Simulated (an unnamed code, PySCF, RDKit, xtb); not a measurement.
# GaSiH2O+: from the formula to a structure, part 2 of 2

Task: start from the formula GaSiH2O+ (charge +1), draw up candidate structures, narrow them down in stages, and characterise the one that lies lowest at 298.15 K.

xtb, the unnamed code and PySCF; isolated molecules. The steps go on from the part before.

### 12 Density, orbitals and dipole (PBE0/def2-TZVPD)

input.yaml

```yaml
crystal:
  periodic: [false, false, false]
  atoms:
    - {symbol: Ga, position_ang: [-0.802918, -1.478916, 2.724553]}
    - {symbol: O, position_ang: [-0.177734, -0.700480, 1.001544]}
    - {symbol: Si, position_ang: [0.307996, -0.095042, -0.337986]}
    - {symbol: H, position_ang: [1.294274, 0.997512, -0.341773]}
    - {symbol: H, position_ang: [-0.213997, -0.608793, -1.614708]}
basis:
  gaussian:
    orbitals: def2-TZVPD
magnetization:
  spin_polarized: false
output:
  forces: true
  orbitals: {seedname: orbitals}
hamiltonian:
  xc: {name: PBE0}
total_charge: 1
```

Run with:

```sh
$ dft run input.yaml --threads 2 --pin off --max-ram 4350MiB --events-out events.jsonl --progress --plain --runs-dir runs
```

Output, cut to the lines that bear on the results:

```text
Warning: RAYON_NUM_THREADS=2 ignored (pool sized by the plan → 2); use --threads N
Functional definition: PBE0
  name "PBE0"
[...]
1006 factors; their error is unknown
[...]
mean field -62318.09815764 eV, -2290.1478665690 hartree, gradient 1.1e-5 eV, S^2 0.000000; 0 other end points of the search recorded, 0 dependent functions left out
[...]
reference -62318.09818967 eV, -2290.1478677463 hartree; 27, 27 occupied and 128, 128 virtual orbitals, 1006 factors
Total energy: -62318.09818967 eV, -2290.1478677463 hartree
Atom 0 at    -0.802918    -1.478916     2.724553 Å, force    -0.046130    -0.057533     0.127260 eV/Å
Atom 1 at    -0.177734    -0.700480     1.001544 Å, force     0.105278     0.131310    -0.290455 eV/Å
Atom 2 at     0.307996    -0.095042    -0.337986 Å, force    -0.069250    -0.086224     0.190842 eV/Å
Atom 3 at     1.294274     0.997512    -0.341773 Å, force     0.015591     0.017448    -0.004935 eV/Å
Atom 4 at    -0.213997    -0.608793    -1.614708 Å, force    -0.005488    -0.005001    -0.022712 eV/Å
Dipole moment:     0.282143     0.351602    -0.777987 e Å
```

It took 2.6 s on 2 threads of Intel Xeon 6975P-C (Granite Rapids), shared host.

### 13 Frequencies after a tight-binding relaxation (GFN2-xTB)

start.xyz

```xyz
5
c342
Ga    -0.802918    -1.478916     2.724553
O     -0.177734    -0.700480     1.001544
Si     0.307996    -0.095042    -0.337986
H      1.294274     0.997512    -0.341773
H     -0.213997    -0.608793    -1.614708
```

Run with:

```sh
$ xtb start.xyz --gfn 2 --ohess tight --chrg 1
```

Output, cut to the lines that bear on the results:

```text
* xtb version 6.7.1
[...]
          :  # basis functions                  26          :
[...]
          :  # electrons                        14          :
[...]
          :  Hamiltonian                  GFN2-xTB          :
[...]
          :  net charge                          1          :
          :  unpaired electrons                  0          :
[...]
   *** convergence criteria satisfied after 13 iterations ***
[...]
   *** GEOMETRY OPTIMIZATION CONVERGED AFTER 9 ITERATIONS ***
[...]
   *** convergence criteria satisfied after 3 iterations ***
[...]
         ::                     SUMMARY                     ::
         :::::::::::::::::::::::::::::::::::::::::::::::::::::
         :: total energy              -7.737107322551 Eh    ::
         :: gradient norm              0.000152741177 Eh/a0 ::
         :: HOMO-LUMO gap              4.547114865903 eV    ::
         ::.................................................::
         :: SCC energy                -7.784305427425 Eh    ::
         :: -> isotropic ES            0.119494520609 Eh    ::
         :: -> anisotropic ES         -0.002143535295 Eh    ::
         :: -> anisotropic XC         -0.008930470737 Eh    ::
         :: -> dispersion             -0.002439035708 Eh    ::
         :: repulsion energy           0.047198104875 Eh    ::
         :: add. restraining           0.000000000000 Eh    ::
         :: total charge               1.000000000000 e     ::
         :::::::::::::::::::::::::::::::::::::::::::::::::::::
[...]
         7        2.0000           -0.6089625             -16.5707 (HOMO)
         8                         -0.4418591             -12.0236 (LUMO)
[...]
     #   Z          covCN         q      C6AA      α(0)
     1  31 Ga       0.628     0.644   325.154    46.076
     2   8 O        1.397    -0.358    20.333     6.072
Molecule has the following symmetry elements: (C2) 2*(sigma)
It seems to be the C2v point group
     3  14 Si       2.615     0.586   171.485    28.749
     4   1 H        0.921     0.064     2.156     2.296
     5   1 H        0.921     0.064     2.156     2.296
[...]
          | TOTAL ENERGY               -7.737107322551 Eh   |
          | TOTAL ENTHALPY             -7.712030243583 Eh   |
          | TOTAL FREE ENERGY          -7.746231045788 Eh   |
          | GRADIENT NORM               0.000152763622 Eh/α |
[...]
```

### 14 Electronic excitations (TD-PBE0/def2-SVPD)

An in-house driver calls PySCF's response routines at TD-PBE0/def2-SVPD; it has no typed input.

Output:

```text
coarse grid: 23952 points
cycle   1  E = -2289.5612200710  dE = -1.468e-01  |g| = 8.730e-01  |ddm| = 2.475e+00
cycle   2  E = -2288.8476623699  dE =  7.136e-01  |g| = 1.988e+00  |ddm| = 2.576e+00
cycle   3  E = -2289.6984942398  dE = -8.508e-01  |g| = 2.203e-01  |ddm| = 1.582e+00
cycle   4  E = -2289.7063723618  dE = -7.878e-03  |g| = 8.461e-02  |ddm| = 3.824e-01
cycle   5  E = -2289.7070671229  dE = -6.948e-04  |g| = 8.679e-03  |ddm| = 1.301e-01
cycle   6  E = -2289.7070911734  dE = -2.405e-05  |g| = 1.323e-03  |ddm| = 1.995e-02
cycle   7  E = -2289.7070916507  dE = -4.772e-07  |g| = 3.030e-04  |ddm| = 4.270e-03
final grid: 47168 points
cycle   8  E = -2289.7070995746  dE = -2.636e-08  |g| = 2.735e-04  |ddm| = 1.529e-03
cycle   9  E = -2289.7070995753  dE = -7.703e-10  |g| = 3.028e-04  |ddm| = 1.030e-03
cycle  10  E = -2289.7070995877  dE = -1.240e-08  |g| = 6.571e-05  |ddm| = 4.652e-04
cycle  11  E = -2289.7070995886  dE = -8.285e-10  |g| = 2.048e-05  |ddm| = 7.284e-05
converged SCF energy = -2289.7070995886

Static polarisability (au): isotropic 52.369, principal 41.845 46.592 68.670

Singlet excitations
state   eV       nm        f      main configurations
  1   4.1725    297.1   0.00423   H->L 0.99
  2   5.1372    241.3   0.00000   H-1->L 0.99
  3   6.5413    189.5   0.28449   H->L+1 0.98
  4   6.5754    188.6   0.29561   H->L+2 0.98
  5   6.7779    182.9   0.10452   H->L+3 0.79, H-2->L 0.17
  6   7.1741    172.8   0.46206   H-2->L 0.77, H->L+3 0.18
  7   7.3900    167.8   0.00000   H-3->L 0.99
  8   7.5264    164.7   0.00000   H-1->L+2 0.98

Triplet excitations (Tamm-Dancoff, eV): 3.7923 4.2250 4.5238
```

The roots found:

| excited state | energy (eV) | strength |
| --- | --- | --- |
| 1 | 4.173 | 0.0042 |
| 2 | 5.137 | 0.0000 |
| 3 | 6.541 | 0.2845 |
| 4 | 6.575 | 0.2956 |
| 5 | 6.778 | 0.1045 |
| 6 | 7.174 | 0.4621 |
| 7 | 7.390 | 0.0000 |
| 8 | 7.526 | 0.0000 |

### 15 NMR shieldings (GIAO PBE0/pcSseg-1)

An in-house driver calls PySCF's response routines at GIAO PBE0/pcSseg-1; it has no typed input.

Output:

```text
coarse grid: 23952 points
cycle   1  E = -2289.6940047458  dE = -1.795e-01  |g| = 1.207e+00  |ddm| = 2.117e+00
cycle   2  E = -2288.9227330277  dE =  7.713e-01  |g| = 2.227e+00  |ddm| = 1.996e+00
cycle   3  E = -2289.8380124397  dE = -9.153e-01  |g| = 4.887e-01  |ddm| = 1.594e+00
cycle   4  E = -2289.8788482521  dE = -4.084e-02  |g| = 8.558e-02  |ddm| = 3.257e-01
cycle   5  E = -2289.8794395720  dE = -5.913e-04  |g| = 1.145e-02  |ddm| = 5.598e-02
cycle   6  E = -2289.8794723801  dE = -3.281e-05  |g| = 2.385e-03  |ddm| = 1.482e-02
cycle   7  E = -2289.8794733560  dE = -9.759e-07  |g| = 3.997e-04  |ddm| = 2.979e-03
final grid: 47168 points
cycle   8  E = -2289.8794893321  dE = -1.704e-08  |g| = 4.378e-04  |ddm| = 7.196e-04
cycle   9  E = -2289.8794893045  dE =  2.757e-08  |g| = 6.262e-04  |ddm| = 6.120e-04
cycle  10  E = -2289.8794893546  dE = -5.011e-08  |g| = 1.194e-04  |ddm| = 3.604e-04
cycle  11  E = -2289.8794893573  dE = -2.716e-09  |g| = 2.333e-05  |ddm| = 9.298e-05
cycle  12  E = -2289.8794893574  dE = -5.912e-11  |g| = 1.708e-06  |ddm| = 1.174e-05
converged SCF energy = -2289.8794893574

GIAO shielding tensors (ppm)
atom      isotropic    diamagn.    paramagn.     s11        s22        s33       span
  0 Ga    2268.670    2634.982    -366.312   2065.679   2120.550   2619.780    554.101
  1 O        5.250     396.111    -390.862   -233.324     57.597    191.477    424.800
  2 Si     233.175     878.341    -645.166    179.350    197.680    322.495    143.145
  3 H       24.732      26.763      -2.031     21.608     22.366     30.223      8.615
  4 H       24.732      26.706      -1.974     21.608     22.366     30.223      8.615
```

Isotropic shieldings (absolute, not shifts):

| atoms | shielding (ppm) |
| --- | --- |
| Ga1 | 2268.7 |
| O2 | 5.2 |
| Si3 | 233.2 |
| H4 | 24.73 |
| H5 | 24.73 |

### 16 One electron fewer at the same geometry (PBE0/def2-TZVPD)

Changes to input.yaml since step 12:

```diff
@@ -12,8 +12,6 @@
 magnetization:
-  spin_polarized: false
-output:
-  forces: true
-  orbitals: {seedname: orbitals}
+  spin_polarized: true
+  initial_magnetization: 1
 hamiltonian:
   xc: {name: PBE0}
-total_charge: 1
+total_charge: 2
```

Run with:

```sh
$ dft run input.yaml --threads 2 --pin off --max-ram 4350MiB --events-out events.jsonl --progress --plain --runs-dir runs
```

Output:

```text
Warning: RAYON_NUM_THREADS=2 ignored (pool sized by the plan → 2); use --threads N
Functional definition: PBE0
  name "PBE0"
  parameter a = 0.25
  parameter kappa = 0.804
  parameter beta = 0.06672455060314922
  exchange = (1 - a)*pbe_x(kappa = kappa, mu = beta*pi^2/3) + a*exact_x
  correlation = pbe_c(beta = beta)
1006 factors; their error is unknown
mean field evaluation 1: about -62269.7968 eV, gradient 9.8e1 eV
mean field evaluation 2: about -62027.1562 eV, gradient 1.6e2 eV
mean field evaluation 4: about -62300.4565 eV, gradient 2.7e1 eV
mean field evaluation 8: about -62302.6909 eV, gradient 3.2e-1 eV
mean field evaluation 16: about -62302.8701 eV, gradient 4.9e-5 eV
mean field -62302.87010625 eV, -2289.5882460025 hartree, gradient 1.5e-5 eV, S^2 0.752740; 2 other end points of the search recorded, 0 dependent functions left out
reference -62302.87014030 eV, -2289.5882472538 hartree; 27, 26 occupied and 128, 129 virtual orbitals, 1006 factors
Total energy: -62302.87014030 eV, -2289.5882472538 hartree
```

Run time: 5.4 s. Hardware: 2 threads of Intel Xeon 6975P-C (Granite Rapids), shared host; peak memory 0.47 GiB.

Difference from the parent: 15.23 eV.

### 17 One electron more at the same geometry (PBE0/def2-TZVPD)

input.yaml

```yaml
crystal:
  periodic: [false, false, false]
  atoms:
    - symbol: Ga
      position_ang: [-0.802918, -1.478916, 2.724553]
    - symbol: O
      position_ang: [-0.177734, -0.700480, 1.001544]
    - symbol: Si
      position_ang: [0.307996, -0.095042, -0.337986]
    - symbol: H
      position_ang: [1.294274, 0.997512, -0.341773]
    - symbol: H
      position_ang: [-0.213997, -0.608793, -1.614708]
basis:
  gaussian:
    orbitals: def2-TZVPD
magnetization:
  spin_polarized: true
  initial_magnetization: 1
hamiltonian:
  xc: {name: PBE0}
scf:
  lower_state_search: "off"
```

Run with:

```sh
$ dft run input.yaml --threads 2 --pin off --max-ram 4350MiB --events-out events.jsonl --progress --plain --runs-dir runs
```

Output, cut to the lines that bear on the results:

```text
Warning: RAYON_NUM_THREADS=2 ignored (pool sized by the plan → 2); use --threads N
Functional definition: PBE0
  name "PBE0"
[...]
1006 factors; their error is unknown
[...]
mean field -62323.82592813 eV, -2290.3583582524 hartree, gradient 2.5e-6 eV, S^2 0.756524; 0 other end points of the search recorded, 0 dependent functions left out
reference -62323.82596284 eV, -2290.3583595278 hartree; 28, 27 occupied and 127, 128 virtual orbitals, 1006 factors
Total energy: -62323.82596284 eV, -2290.3583595278 hartree
Checks for a lower state left out: stability, starts, cluster_reference, orbital_swaps, neighbouring_geometries, increment
```

Wall time 2.4 s (2 threads of Intel Xeon 6975P-C (Granite Rapids), shared host).

Parent less the species with the added electron: 5.73 eV.

### 18 The triplet at the same geometry (PBE0/def2-TZVPD)

input.yaml

```yaml
crystal:
  periodic: [false, false, false]
  atoms:
    - {symbol: Ga, position_ang: [-0.802918, -1.478916, 2.724553]}
    - {symbol: O, position_ang: [-0.177734, -0.700480, 1.001544]}
    - {symbol: Si, position_ang: [0.307996, -0.095042, -0.337986]}
    - {symbol: H, position_ang: [1.294274, 0.997512, -0.341773]}
    - {symbol: H, position_ang: [-0.213997, -0.608793, -1.614708]}
basis:
  gaussian:
    orbitals: def2-TZVPD
total_charge: 1
magnetization:
  spin_polarized: true
  initial_magnetization: 2
hamiltonian:
  xc: pbe0
```

Run with:

```sh
$ dft run input.yaml --threads 2 --pin off --max-ram 4350MiB --events-out events.jsonl --progress --plain --runs-dir runs
```

Output:

```text
Warning: RAYON_NUM_THREADS=2 ignored (pool sized by the plan → 2); use --threads N
Functional definition: PBE0
  name "PBE0"
  parameter a = 0.25
  parameter kappa = 0.804
  parameter beta = 0.06672455060314922
  exchange = (1 - a)*pbe_x(kappa = kappa, mu = beta*pi^2/3) + a*exact_x
  correlation = pbe_c(beta = beta)
1006 factors; their error is unknown
mean field evaluation 1: about -62291.7900 eV, gradient 7.5e1 eV
mean field evaluation 2: about -62066.0824 eV, gradient 1.6e2 eV
mean field evaluation 4: about -62301.2332 eV, gradient 3.1e1 eV
mean field evaluation 8: about -62313.8741 eV, gradient 2.0e0 eV
mean field evaluation 16: about -62314.0988 eV, gradient 8.4e-3 eV
mean field evaluation 32: about -62313.9214 eV, gradient 2.3e0 eV
mean field -62314.09878376 eV, -2290.0008922902 hartree, gradient 1.1e-5 eV, S^2 2.005905; 2 other end points of the search recorded, 0 dependent functions left out
reference -62314.09881692 eV, -2290.0008935085 hartree; 28, 26 occupied and 127, 129 virtual orbitals, 1006 factors
Total energy: -62314.09881692 eV, -2290.0008935085 hartree
```

Wall time 8.7 s (2 threads of Intel Xeon 6975P-C (Granite Rapids), shared host); peak memory 0.67 GiB.

It lies 4.00 eV above the singlet.

### 19 Stability of the closed-shell solution (PBE0/def2-SVP)

calc.py

```python
from pyscf import gto, dft

mol = gto.M(
    atom=[
    ('Ga', (-0.802918, -1.478916, 2.724553)),
    ('O', (-0.177734, -0.700480, 1.001544)),
    ('Si', (0.307996, -0.095042, -0.337986)),
    ('H', (1.294274, 0.997512, -0.341773)),
    ('H', (-0.213997, -0.608793, -1.614708)),
],
    verbose=3,
    charge=1,
    max_memory=3100,
    basis='def2-svp',
)

mf = dft.RKS(mol)
mf.xc = 'pbe0'
mf = mf.density_fit(auxbasis='def2-universal-jkfit')
mf.grids.level = 3
mf.max_cycle = 100
mf.kernel()
if not mf.converged:
    mf = mf.newton().run(mf.mo_coeff, mf.mo_occ)

etot = mf.e_tot
print('Final energy', etot)
mo_i, mo_e, stable_i, stable_e = mf.stability(internal=True, external=True, return_status=True)
print('stable: internal', stable_i, 'external', stable_e)
```

Run with:

```sh
$ OMP_NUM_THREADS=2 python calc.py
```

Output:

```text
converged SCF energy = -2289.70054657554
Final energy -2289.7005465755437
<class 'pyscf.df.df_jk.DFRKS'> wavefunction is stable in the internal stability analysis
<class 'pyscf.df.df_jk.DFRKS'> wavefunction is stable in the real -> complex stability analysis
<class 'pyscf.df.df_jk.DFRKS'> wavefunction is stable in the RHF/RKS -> UHF/UKS stability analysis
stable: internal True external True
```

### 20 What came out

What follows sums up all 2 parts.

```
                                                      quantity                                                                    value
                                        lowest structure found                                            [SiH2][O][Ga] ‡, singlet, C2v
                                                 next finalist                     [Ga].[OH][SiH] ‡, singlet, 19.0 kcal/mol higher in G
                     share at equilibrium, among the finalists                                                                  100.0 %
                                                        funnel  47 starts, 23 minima at GFN2-xTB, 8 screening runs, 3 relaxed, 3 ranked
harmonic wavenumbers, lowest and highest (r2SCAN-D4/def2-TZVP)                                                         86 and 2328 cm⁻¹
                           rotational constants, same geometry                                             5.165, 0.05951, 0.05884 cm⁻¹
                                 HOMO energy (PBE0/def2-TZVPD)                                                                -12.82 eV
                                 LUMO energy (PBE0/def2-TZVPD)                                                                 -7.58 eV
                               HOMO–LUMO gap (PBE0/def2-TZVPD)                                                                  5.25 eV
                         lowest excitation (TD-PBE0/def2-SVPD)                                                      4.17 eV (f = 0.004)
                  strongest of the states computed, same level                                                      7.17 eV (f = 0.462)
           lowest triplet excitation, same level, Tamm-Dancoff                                                                  3.79 eV
                                    vertical ionisation energy                                                                 15.23 eV
                vertical recombination energy (electron added)                                                                  5.73 eV
                                 vertical triplet less singlet                                                                 +4.00 eV
```

The search ends on `[SiH2][O][Ga]` ‡. The margin of 19.0 kcal/mol over the next finalist is beyond the usual error of the last level; it says nothing of structures that weren't ranked. r2SCAN-D4/def2-TZVP, HF/def2-TZVPP and MP2/def2-TZVPP already put its bonding pattern lowest among the structures in one piece. Lowest found is not proven lowest: the search is finite, and each finalist counts with one conformer.

‡ marks the bonded skeleton alone, with all bonds drawn single: no Lewis structure was assigned that passes a check against the bond lengths.
